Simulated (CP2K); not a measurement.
**One shape, several levels: singlet SnSiH5O−**

We compute a comparison of 6 runs (PBE/DZVP-MOLOPT-SR-GTH, revPBE-D3(BJ)/TZV2P-MOLOPT-PBE-GTH, AM1, PM3, GFN2-xTB, GFN1-xTB) of singlet SnSiH5O−. 

The calculation is run with CP2K 2026.2.

### 1 The system as given

SnSiH5O−: 8 atoms, total charge -1, spin state singlet. SMILES of the parent species: `[SiH3][O][SnH2]`. The shape is that of a PBE0-D4/def2-TZVP optimisation. This is one conformer, not always the lowest. That shape belongs to the parent species and isn't relaxed for this state.

Bond lengths: Si1–O2 1.631 Å, O2–Sn3 1.970 Å, Si1–H4 1.493 Å, Si1–H5 1.487 Å, Si1–H6 1.489 Å, Sn3–H7 1.723 Å, Sn3–H8 1.730 Å. Angles: Si1–O2–Sn3 136.4°, O2–Si1–H4 111.2°, O2–Si1–H5 109.2°, O2–Si1–H6 111.0°, O2–Sn3–H7 102.4°, O2–Sn3–H8 105.0°, H4–Si1–H5 108.7°, H4–Si1–H6 107.9°, H5–Si1–H6 108.8°, H7–Sn3–H8 112.5°.

### 2 A single-point energy at PBE/DZVP-MOLOPT-SR-GTH (core potential) (run 1)

The input, molecule.inp:

```
&GLOBAL
  PROJECT_NAME molecule
  RUN_TYPE ENERGY
  PRINT_LEVEL MEDIUM
&END GLOBAL

&FORCE_EVAL
  METHOD QUICKSTEP
  &DFT
    BASIS_SET_FILE_NAME BASIS_MOLOPT
    POTENTIAL_FILE_NAME GTH_POTENTIALS
    CHARGE -1
    &QS
      METHOD GPW
      EPS_DEFAULT 1.0E-10
    &END QS
    &MGRID
      CUTOFF 400
      REL_CUTOFF 50
      NGRIDS 4
    &END MGRID
    &POISSON
      PERIODIC NONE
      POISSON_SOLVER WAVELET
    &END POISSON
    &SCF
      SCF_GUESS ATOMIC
      EPS_SCF 1.0E-06
      MAX_SCF 100
      ADDED_MOS 5
      &DIAGONALIZATION
        ALGORITHM STANDARD
      &END DIAGONALIZATION
      &MIXING
        METHOD PULAY_MIXING
        ALPHA 0.2
        NBUFFER 4
      &END MIXING
    &END SCF
    &XC
      &XC_FUNCTIONAL PBE
      &END XC_FUNCTIONAL
    &END XC
    &PRINT
      &MOMENTS
        PERIODIC F
        REFERENCE COM
        MAX_MOMENT 1
      &END MOMENTS
      &MO ON
        ENERGIES T
        OCCUPATION_NUMBERS T
        NDIGITS 6
        &EACH
          QS_SCF 0
        &END EACH
        ADD_LAST NUMERIC
      &END MO
      &HIRSHFELD OFF
      &END HIRSHFELD
    &END PRINT
  &END DFT
  &SUBSYS
    &CELL
      ABC 14.7 14.7 14.7
      PERIODIC NONE
    &END CELL
    &COORD
      Si    -0.737900     1.075100    -0.480800
      O      0.586900     0.306200     0.078800
      Sn     0.956500    -1.332100     1.108000
      H     -1.877900     0.127700    -0.658800
      H     -0.424600     1.696400    -1.794600
      H     -1.173500     2.142300     0.461900
      H      2.665400    -1.489100     0.950500
      H      0.097400    -2.583700     0.279200
    &END COORD
    &TOPOLOGY
      &CENTER_COORDINATES
      &END CENTER_COORDINATES
    &END TOPOLOGY
    &KIND Si
      BASIS_SET DZVP-MOLOPT-SR-GTH-q4
      POTENTIAL GTH-PBE-q4
    &END KIND
    &KIND O
      BASIS_SET DZVP-MOLOPT-SR-GTH-q6
      POTENTIAL GTH-PBE-q6
    &END KIND
    &KIND Sn
      BASIS_SET DZVP-MOLOPT-SR-GTH-q4
      POTENTIAL GTH-PBE-q4
    &END KIND
    &KIND H
      BASIS_SET DZVP-MOLOPT-SR-GTH-q1
      POTENTIAL GTH-PBE-q1
    &END KIND
  &END SUBSYS
&END FORCE_EVAL
```

Command:

```console
$ OMP_NUM_THREADS=1 cp2k.psmp -i molecule.inp -o molecule.out
```

Output:

```text
CP2K| version string:                                       CP2K version 2026.2
[...]
 GLOBAL| Method name                                                        CP2K
[...]
 GLOBAL| Run type                                                         ENERGY
[...]
 DFT| Spin restricted Kohn-Sham (RKS) calculation                            RKS
 DFT| Multiplicity                                                             1
[...]
 DFT| Charge                                                                  -1
[...]
 FUNCTIONAL| PBE:
 QS| Method:                                                                 GPW
[...]
 QS| Density cutoff [a.u.]:                                                200.0
[...]
 QS| Relative density cutoff [a.u.]:                                        25.0
[...]
                             - Atoms:                                          8
[...]
                             - Spherical basis functions:                     64
[...]
 Number of electrons:                                                         20
[...]
     1 NoMix/Diag. 0.20E+00    5.8     1.45270276       -25.8600350626 -2.59E+01
[...]
    25 Pulay/Diag. 0.20E+00    5.6     0.00000073       -26.3659723803 -6.99E-07
  *** SCF run converged in    25 steps ***
[...]
  Overlap energy of the core charge distribution:               0.00000085702042
  Self energy of the core charge distribution:                -66.29692743104397
  Core Hamiltonian energy:                                     18.45684110809453
  Hartree energy:                                              29.20925066305315
  Exchange-correlation energy:                                 -7.73513757740087
  Total energy:                                               -26.36597238027674
[...]
 ENERGY| Total FORCE_EVAL ( QS ) energy [hartree]            -26.365972380276741
[...]
```

It took 2.3 min on 1 thread of Arm Neoverse V2, shared host; peak memory 2.8 GiB.

### 3 The energy at revPBE-D3(BJ)/TZV2P-MOLOPT-PBE-GTH (core potential) (run 2)

The input, calc.inp:

```
&GLOBAL
  PROJECT calc
  RUN_TYPE ENERGY
  PRINT_LEVEL MEDIUM
&END GLOBAL

&FORCE_EVAL
  METHOD Quickstep
  &DFT
    BASIS_SET_FILE_NAME BASIS_MOLOPT_UZH
    POTENTIAL_FILE_NAME POTENTIAL_UZH
    CHARGE -1
    &QS
      METHOD GPW
      EPS_DEFAULT 1.0E-10
    &END QS
    &MGRID
      CUTOFF 400
      REL_CUTOFF 50
      NGRIDS 4
    &END MGRID
    &POISSON
      PERIODIC NONE
      POISSON_SOLVER WAVELET
    &END POISSON
    &SCF
      SCF_GUESS ATOMIC
      EPS_SCF 1.0E-06
      MAX_SCF 80
      ADDED_MOS 10
      &DIAGONALIZATION
        ALGORITHM STANDARD
      &END DIAGONALIZATION
      &MIXING
        METHOD BROYDEN_MIXING
        ALPHA 0.3
        NBUFFER 8
      &END MIXING
    &END SCF
    &XC
      &XC_FUNCTIONAL
        &PBE
          PARAMETRIZATION REVPBE
        &END PBE
      &END XC_FUNCTIONAL
      &VDW_POTENTIAL
        POTENTIAL_TYPE PAIR_POTENTIAL
        &PAIR_POTENTIAL
          TYPE DFTD3(BJ)
          PARAMETER_FILE_NAME dftd3.dat
          REFERENCE_FUNCTIONAL revPBE
          R_CUTOFF 15
        &END PAIR_POTENTIAL
      &END VDW_POTENTIAL
    &END XC
    &PRINT
      &MOMENTS
        PERIODIC F
        REFERENCE COM
        MAX_MOMENT 1
      &END MOMENTS
      &MO ON
        ENERGIES T
        OCCUPATION_NUMBERS T
        NDIGITS 6
        &EACH
          QS_SCF 0
        &END EACH
        ADD_LAST NUMERIC
      &END MO
      &HIRSHFELD OFF
      &END HIRSHFELD
    &END PRINT
  &END DFT
  &SUBSYS
    &CELL
      ABC 14.7 14.7 14.7
      PERIODIC NONE
    &END CELL
    &COORD
      Si    -0.737900     1.075100    -0.480800
      O      0.586900     0.306200     0.078800
      Sn     0.956500    -1.332100     1.108000
      H     -1.877900     0.127700    -0.658800
      H     -0.424600     1.696400    -1.794600
      H     -1.173500     2.142300     0.461900
      H      2.665400    -1.489100     0.950500
      H      0.097400    -2.583700     0.279200
    &END COORD
    &TOPOLOGY
      &CENTER_COORDINATES
      &END CENTER_COORDINATES
    &END TOPOLOGY
    &KIND Si
      BASIS_SET TZV2P-MOLOPT-PBE-GTH-q4
      POTENTIAL GTH-PBE-q4
    &END KIND
    &KIND O
      BASIS_SET TZV2P-MOLOPT-PBE-GTH-q6
      POTENTIAL GTH-PBE-q6
    &END KIND
    &KIND Sn
      BASIS_SET TZV2P-MOLOPT-PBE-GTH-q14
      POTENTIAL GTH-PBE-q14
    &END KIND
    &KIND H
      BASIS_SET TZV2P-MOLOPT-PBE-GTH-q1
      POTENTIAL GTH-PBE-q1
    &END KIND
  &END SUBSYS
&END FORCE_EVAL
```

Command:

```console
$ OMP_NUM_THREADS=1 cp2k.psmp -i calc.inp -o calc.out
```

Output:

```text
CP2K| version string:                                       CP2K version 2026.2
[...]
 GLOBAL| Method name                                                        CP2K
[...]
 GLOBAL| Run type                                                         ENERGY
[...]
 DFT| Spin restricted Kohn-Sham (RKS) calculation                            RKS
 DFT| Multiplicity                                                             1
[...]
 DFT| Charge                                                                  -1
[...]
 FUNCTIONAL| PBE:
[...]
 QS| Method:                                                                 GPW
[...]
 QS| Density cutoff [a.u.]:                                                200.0
[...]
 QS| Relative density cutoff [a.u.]:                                        25.0
[...]
                             - Atoms:                                          8
[...]
                             - Spherical basis functions:                    169
[...]
 Number of electrons:                                                         30
[...]
     1 NoMix/Diag. 0.30E+00    6.0     0.83331748       -90.5477743652 -9.05E+01
[...]
  *** SCF run converged in    26 steps ***
[...]
  Overlap energy of the core charge distribution:               0.00000006434841
  Self energy of the core charge distribution:               -166.18753462012236
  Core Hamiltonian energy:                                     48.63637113515504
  Hartree energy:                                              42.02065656252156
  Exchange-correlation energy:                                -14.99866536830625
  Dispersion energy:                                           -0.01295784729847
  Total energy:                                               -90.54213007370208
[...]
 ENERGY| Total FORCE_EVAL ( QS ) energy [hartree]            -90.542130073702083
[...]
```

Wall time 2.6 min (1 thread of Arm Neoverse V2, shared host); peak memory 3.8 GiB.

Runs 3 to 5 aren't shown in full; the table further down has their settings and results.

### 4 The energy at GFN1-xTB (run 6)

The input, molecule.xyz:

```xyz
8

Si    -0.737900     1.075100    -0.480800
O      0.586900     0.306200     0.078800
Sn     0.956500    -1.332100     1.108000
H     -1.877900     0.127700    -0.658800
H     -0.424600     1.696400    -1.794600
H     -1.173500     2.142300     0.461900
H      2.665400    -1.489100     0.950500
H      0.097400    -2.583700     0.279200
```

The input, gas.inp:

```
&FORCE_EVAL
  METHOD Quickstep
  &DFT
    CHARGE -1
    MULTIPLICITY 1
    &QS
      METHOD XTB
      EPS_DEFAULT 1.0E-10
      &XTB
        GFN_TYPE TBLITE
        &TBLITE
          METHOD GFN1
        &END
        CHECK_ATOMIC_CHARGES F
      &END
    &END
    ! isolated system
    &POISSON
      PERIODIC NONE
      POISSON_SOLVER ANALYTIC
    &END
    &SCF
      SCF_GUESS ATOMIC
      EPS_SCF 1.0E-07
      MAX_SCF 150
      ADDED_MOS 2
      &DIAGONALIZATION
        ALGORITHM STANDARD
      &END
      &MIXING
        METHOD DIRECT_P_MIXING
        ALPHA 0.4
      &END
    &END
    ! extra output
    &PRINT
      &MOMENTS
        PERIODIC F
        REFERENCE COM
        MAX_MOMENT 1
      &END
      &MO ON
        ENERGIES T
        OCCUPATION_NUMBERS T
        NDIGITS 6
        &EACH
          QS_SCF 0
        &END
        ADD_LAST NUMERIC
      &END
      &HIRSHFELD OFF
      &END
    &END
  &END
  &SUBSYS
    ! vacuum box
    &CELL
      ABC [angstrom] 20.5 20.7 18.9
      PERIODIC NONE
    &END
    &TOPOLOGY
      COORD_FILE_NAME molecule.xyz
      COORD_FILE_FORMAT XYZ
      &CENTER_COORDINATES
      &END
    &END
  &END
&END
&GLOBAL
  PROJECT_NAME gas
  RUN_TYPE ENERGY
  PRINT_LEVEL MEDIUM
&END
```

Command:

```console
$ OMP_NUM_THREADS=1 cp2k.psmp -i gas.inp > gas.out 2>&1
```

Output:

```text
CP2K| version string:                                       CP2K version 2026.2
[...]
 GLOBAL| Method name                                                        CP2K
[...]
 GLOBAL| Run type                                                         ENERGY
[...]
                             - Atoms:                                          8
[...]
                             - Spherical basis functions:                     32
[...]
 Number of electrons:                                                         20
[...]
  *** SCF run converged in    16 steps ***
[...]
  Fermi energy:                                                -0.02890056032857
[...]
 TB_DIPOLE| Moment [Debye]          0.27494095      -1.69612196       2.53339140
 TB_DIPOLE| Derivative [a.u.]       0.00000000       0.00000000       0.00000000
[...]
 ENERGY| Total FORCE_EVAL ( QS ) energy [hartree]            -12.047654916507680
[...]
```

It took 0.24 s on 1 thread of Arm Neoverse V2, shared host.

### 5 The series

```
run                                                level  iteration cap          mixing  energy (Eh)  HOMO energy (eV)  LUMO energy (eV)  HOMO–LUMO gap (eV)  wall time
  1              PBE/DZVP-MOLOPT-SR-GTH (core potential)            100    PULAY_MIXING   -26.365972              1.66              3.62                1.96    2.3 min
  2  revPBE-D3(BJ)/TZV2P-MOLOPT-PBE-GTH (core potential)             80  BROYDEN_MIXING   -90.542130              1.15              3.22                2.06    2.6 min
  3                                                  AM1            150               –   -20.448161             -2.07                 –                   –     0.22 s
  4                                                  PM3            100               –   -19.341696             -2.50                 –                   –     0.24 s
  5                                             GFN2-xTB            150               –   -10.718811             -4.08             -0.20                3.88     0.24 s
  6                                             GFN1-xTB            150               –   -12.047655             -4.10              0.11                4.21     0.24 s
```

### 6 What came out

| quantity | value |
| --- | --- |
| run 6: total energy | -12.04765 Eh |
| run 6: HOMO energy | -4.10 eV |
| run 6: LUMO energy | 0.11 eV |
| run 6: HOMO–LUMO gap | 4.21 eV |
| run 6: dispersion energy | -5.91 kJ/mol |

**Reading.** Over runs 1, 2, 5, 6 the HOMO–LUMO gap runs from 1.96 eV (PBE/DZVP-MOLOPT-SR-GTH) to 4.21 eV (GFN1-xTB). The two ends differ in method and basis and Hamiltonian and core potential. Totals of different functionals can't be ranked against each other. In runs 1, 2 the HOMO lies above zero, from self-interaction, a short basis or an electron that isn't bound. Force-field and semi-empirical energies have zeros of their own, so their totals don't compare. All runs together took 4.9 min, the longest 2.6 min.
